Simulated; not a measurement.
This script makes vertical energies of changing the electron count of CH₆AlBS, SMILES [BH2][AlH][S]C with the program's Python interface.

`run_ip.py`:
```python
"""Removing and adding an electron on CH6AlBS at fixed geometry."""

import logging
import sys

import dft

logging.basicConfig(stream=sys.stdout, format="%(levelname)s:%(name)s:%(message)s")
logger = logging.getLogger("ch6albs")
logger.setLevel(logging.INFO)


def single_point(molecule, charge=0, unpaired=0):
    calc = (
        molecule.calculation()
        .basis(gaussian="def2-SVPD")
        .functional("R2SCAN0")
    )
    if charge:
        calc = calc.charge(charge)
    if unpaired:
        calc = calc.spin("collinear", total=unpaired)
    return calc.run(threads=1).report["free_energy_ev"]

geometry_ang = [
    ("B", (-1.278, 1.5112, -1.146)),
    ("Al", (0.5587, 0.8532, -0.7101)),
    ("S", (1.0341, 0.2542, 1.4116)),
    ("C", (0.5832, -1.457, 1.229)),
    ("H", (-1.5946, 1.8515, -2.2846)),
    ("H", (-2.1379, 1.6646, -0.3058)),
    ("H", (1.6839, 0.7108, -1.8583)),
    ("H", (-0.5314, -1.4768, 0.9664)),
    ("H", (0.6621, -1.9876, 2.2339)),
    ("H", (1.1031, -1.9753, 0.4667)),
]
geometry = dft.Crystal.molecule()
for symbol, xyz in geometry_ang:
    geometry = geometry.atom(symbol, xyz)

# delta-SCF style differences, no relaxation
parent = single_point(geometry, 0, 0)
cation = single_point(geometry, 1, 1)
logger.info(f"E(N)   = {parent:.5f} eV")
logger.info(f"E(N-1) = {cation:.5f} eV  (1 unpaired)")
logger.info(f"vertical ionisation energy {cation - parent:.3f} eV")
anion = single_point(geometry, -1, 1)
logger.info(f"E(N+1) = {anion:.5f} eV  (1 unpaired)")
logger.info(f"vertical electron affinity {parent - anion:.3f} eV" + ("" if anion < parent else " (unbound in this basis)"))
logger.info(f"fundamental gap IP - EA = {cation + anion - 2 * parent:.3f} eV")
```

What does it cost to change the electron count at this fixed geometry?

At this unrelaxed geometry removing an electron costs 8.47 eV and adding one releases 1.89 eV.

What the script printed:

Running `python run_ip.py` prints:
```text
INFO:ch6albs:E(N)   = -19232.46015 eV
INFO:ch6albs:E(N-1) = -19223.98591 eV  (1 unpaired)
INFO:ch6albs:vertical ionisation energy 8.474 eV
INFO:ch6albs:E(N+1) = -19234.34788 eV  (1 unpaired)
INFO:ch6albs:vertical electron affinity 1.888 eV
INFO:ch6albs:fundamental gap IP - EA = 6.587 eV
```

Reading the output:
- Total energies depend on the basis set; only differences at equal settings carry meaning.
- The geometry is a force-field or estimated start, not a minimum of this method, and the basis set is short of its limit. All parts are taken at fixed geometry, without zero-point energy. At an unrelaxed start these energies can be a whole eV from those at the minimum, and a small affinity can change sign.
- Finished in 54 s on 1 thread of Arm Neoverse V2, with other jobs on the host, peak memory 0.5 GiB.
